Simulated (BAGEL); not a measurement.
# C2FNSe (SMILES N#CC(F)=[Se]) at HF/6-31G(d) (density fitting with qzvpp-jkfit, spherical functions)

What is the vertical singlet–triplet gap of C2FNSe at HF/6-31G* (density fitting with qzvpp-jkfit, spherical functions)? 

Program for the calculation: BAGEL 1.2.2.

7 further runs of the same task are left out: 5 that didn't finish, 2 set aside as unsound or not needed. Runs told in other sessions of the task aren't counted.

## (1) The structure to begin with

C2FNSe has 5 atoms, charge 0, and is taken as a singlet. As SMILES, `N#CC(F)=[Se]`. Geometry: a GFN2-xTB relaxation, a rough one for these elements and not checked as a minimum.

Bond lengths: N1–C2 1.148 Å, C2–C3 1.406 Å, C3–F4 1.334 Å, C3–Se5 1.758 Å. Angles: N1–C2–C3 176.7°, C2–C3–F4 115.6°, C2–C3–Se5 123.3°, F4–C3–Se5 121.0°.

## (2) The energy at HF/6-31G(d) (density fitting with qzvpp-jkfit, spherical functions)

Contents of input.json:

```json
{ "bagel": [

{
  "title": "molecule",
  "basis": "6-31gs.json",
  "df_basis": "qzvpp-jkfit",
  "angstrom": true,
  "geometry": [
    { "atom": "N", "xyz": [       0.685730,      -0.934110,       1.714040 ] },
    { "atom": "C", "xyz": [       0.311460,      -0.474250,       0.731390 ] },
    { "atom": "C", "xyz": [      -0.155680,       0.160570,      -0.433170 ] },
    { "atom": "F", "xyz": [      -0.269210,      -0.618980,      -1.509520 ] },
    { "atom": "Se", "xyz": [      -0.572300,       1.866770,      -0.502740 ] }
  ]
},

{
  "title": "hf"
},

{
  "title": "print",
  "file": "orbitals.molden",
  "orbitals": true
}

]}
```

The basis set 6-31G* is read from a file made from the Basis Set Exchange's data (not shown).

Run with:

```sh
$ BAGEL_NUM_THREADS=1 BAGEL input.json > input.out
```

Standard output:

```text
* using 1 threads per process

  ===============================================================
  ===============================================================

  *** Geometry ***

  { "atom" : "N", "xyz" : [      1.295842,     -1.765212,      3.239066 ] },
  { "atom" : "C", "xyz" : [      0.588574,     -0.896203,      1.382127 ] },
  { "atom" : "C", "xyz" : [     -0.294193,      0.303433,     -0.818573 ] },
  { "atom" : "F", "xyz" : [     -0.508733,     -1.169703,     -2.852579 ] },
  { "atom" : "Se", "xyz" : [     -1.081490,      3.527684,     -0.950041 ] },

  Number of auxiliary basis functions:      570

  Since a DF basis is specified, we compute 2- and 3-index integrals:
    o Being stored without compression. Storage requirement is 0.035 GB

  Number of basis functions:       88
  Number of electrons      :       62

    * METHOD: MOLECULE                             0.32

  *** RHF ***

  === Nuclear Repulsion ===
   278.5968325060

      * DIIS with orbital gradients will be used.

  === RHF iteration (6-31gs.json) ===
      0      -2628.82292416          0.02307819           0.11
      1      -2628.85687763          0.02349210           0.11
      2      -2629.08503512          0.00203267           0.11
      3      -2629.08840329          0.00100512           0.13
      4      -2629.08916209          0.00021502           0.12
      5      -2629.08923632          0.00011026           0.10
      6      -2629.08925293          0.00005082           0.10
      7      -2629.08925893          0.00001641           0.10
      8      -2629.08925977          0.00000706           0.11
      9      -2629.08925990          0.00000443           0.10
     10      -2629.08925994          0.00000208           0.10
     11      -2629.08925995          0.00000103           0.10
     12      -2629.08925995          0.00000051           0.10
     13      -2629.08925995          0.00000025           0.11
     14      -2629.08925995          0.00000010           0.11
     15      -2629.08925995          0.00000003           0.10
     16      -2629.08925995          0.00000002           0.10
     17      -2629.08925995          0.00000001           0.10
    * SCF iteration converged.

    * Permanent dipole moment:
           (    0.197897,    -0.321106,     0.453530) a.u.

    * METHOD: HF                                   2.18

    * METHOD: PRINT                                0.01

  ===============================================================
```

It took 2.8 s on 1 thread of Arm Neoverse V2, shared host; peak memory 0.15 GiB.

## (3) The triplet, same level

Contents of calc.json:

```json
{ "bagel" : [

{
  "title" : "molecule",
  "basis" : "6-31gs.json",
  "df_basis" : "qzvpp-jkfit",
  "angstrom" : true,
  "geometry" : [
    { "atom" : "N", "xyz" : [    0.685730,   -0.934110,    1.714040 ] },
    { "atom" : "C", "xyz" : [    0.311460,   -0.474250,    0.731390 ] },
    { "atom" : "C", "xyz" : [   -0.155680,    0.160570,   -0.433170 ] },
    { "atom" : "F", "xyz" : [   -0.269210,   -0.618980,   -1.509520 ] },
    { "atom" : "Se", "xyz" : [   -0.572300,    1.866770,   -0.502740 ] }
  ]
},
{
  "title" : "uhf",
  "nopen" : 2
},
{
  "title" : "print",
  "file" : "orbitals.molden",
  "orbitals" : true
}

]}
```

The basis set 6-31G* is read from a file made from the Basis Set Exchange's data (not shown).

Run with:

```sh
$ BAGEL_NUM_THREADS=1 BAGEL calc.json > calc.out
```

Standard output:

```text
* using 1 threads per process

  ===============================================================
  ===============================================================

  *** Geometry ***

  { "atom" : "N", "xyz" : [      1.295842,     -1.765212,      3.239066 ] },
  { "atom" : "C", "xyz" : [      0.588574,     -0.896203,      1.382127 ] },
  { "atom" : "C", "xyz" : [     -0.294193,      0.303433,     -0.818573 ] },
  { "atom" : "F", "xyz" : [     -0.508733,     -1.169703,     -2.852579 ] },
  { "atom" : "Se", "xyz" : [     -1.081490,      3.527684,     -0.950041 ] },

  Number of auxiliary basis functions:      570

  Since a DF basis is specified, we compute 2- and 3-index integrals:
    o Being stored without compression. Storage requirement is 0.035 GB

  Number of basis functions:       88
  Number of electrons      :       62

    * METHOD: MOLECULE                             0.33

  *** Open-shell HF ***

  === Nuclear Repulsion ===
   278.5968325060

      * DIIS with orbital gradients will be used.

  === UHF iteration (6-31gs.json) ===
      0      -2628.79208993          0.04011061           0.20
      1      -2628.87890000          0.03884224           0.20
      2      -2628.91195459          0.03506634           0.21
      3      -2629.06015045          0.00220694           0.20
      4      -2629.06321368          0.00108683           0.20
      5      -2629.06452566          0.00045345           0.20
      6      -2629.06541098          0.00029132           0.20
      7      -2629.06597474          0.00022419           0.21
      8      -2629.06654750          0.00016024           0.20
      9      -2629.06691328          0.00011153           0.20
     10      -2629.06720771          0.00006222           0.20
     11      -2629.06732978          0.00003630           0.20
     12      -2629.06739682          0.00002520           0.20
     13      -2629.06743913          0.00001962           0.19
     14      -2629.06748340          0.00001415           0.21
     15      -2629.06750908          0.00000920           0.19
     16      -2629.06752049          0.00000550           0.20
     17      -2629.06752221          0.00000353           0.20
     18      -2629.06752261          0.00000240           0.20
     19      -2629.06752268          0.00000171           0.21
     20      -2629.06752273          0.00000113           0.23
     21      -2629.06752274          0.00000077           0.20
     22      -2629.06752275          0.00000053           0.21
     23      -2629.06752275          0.00000038           0.20
     24      -2629.06752276          0.00000027           0.20
     25      -2629.06752276          0.00000021           0.20
     26      -2629.06752277          0.00000014           0.20
     27      -2629.06752277          0.00000009           0.20
     28      -2629.06752277          0.00000006           0.19
     29      -2629.06752277          0.00000004           0.20
     30      -2629.06752277          0.00000003           0.20
     31      -2629.06752277          0.00000002           0.19
     32      -2629.06752277          0.00000002           0.19
     33      -2629.06752277          0.00000001           0.19
     34      -2629.06752277          0.00000001           0.19
     35      -2629.06752277          0.00000001           0.19
    * SCF iteration converged.

    * S^2 (UHF) is 2.1658

    * Permanent dipole moment:
           (    0.387334,    -0.918173,     0.637544) a.u.

    * METHOD: UHF                                  7.44

    * METHOD: PRINT                                0.01

  ===============================================================
```

Wall time 8.1 s (1 thread of Arm Neoverse V2, shared host); peak memory 0.15 GiB.

## (4) Results

Level: HF/6-31G* (density fitting with qzvpp-jkfit, spherical functions).

| quantity | value |
| --- | --- |
| singlet: total energy | -2629.08926 Eh |
| singlet: dipole moment | 1.50 D |
| singlet: HOMO energy | -10.32 eV |
| singlet: LUMO energy | -0.64 eV |
| singlet: HOMO–LUMO gap | 9.68 eV |
| triplet: total energy | -2629.06752 Eh |
| triplet: dipole moment | 3.01 D |
| triplet: ⟨S²⟩ | 2.166 |
| vertical energy of the triplet above the singlet | 0.591 eV |

In words: At this shape the triplet lies 0.59 eV (13.6 kcal/mol) above the singlet. ⟨S²⟩ (triplet) is 2.17 where a pure triplet has 2.00: the reference is spin-contaminated.
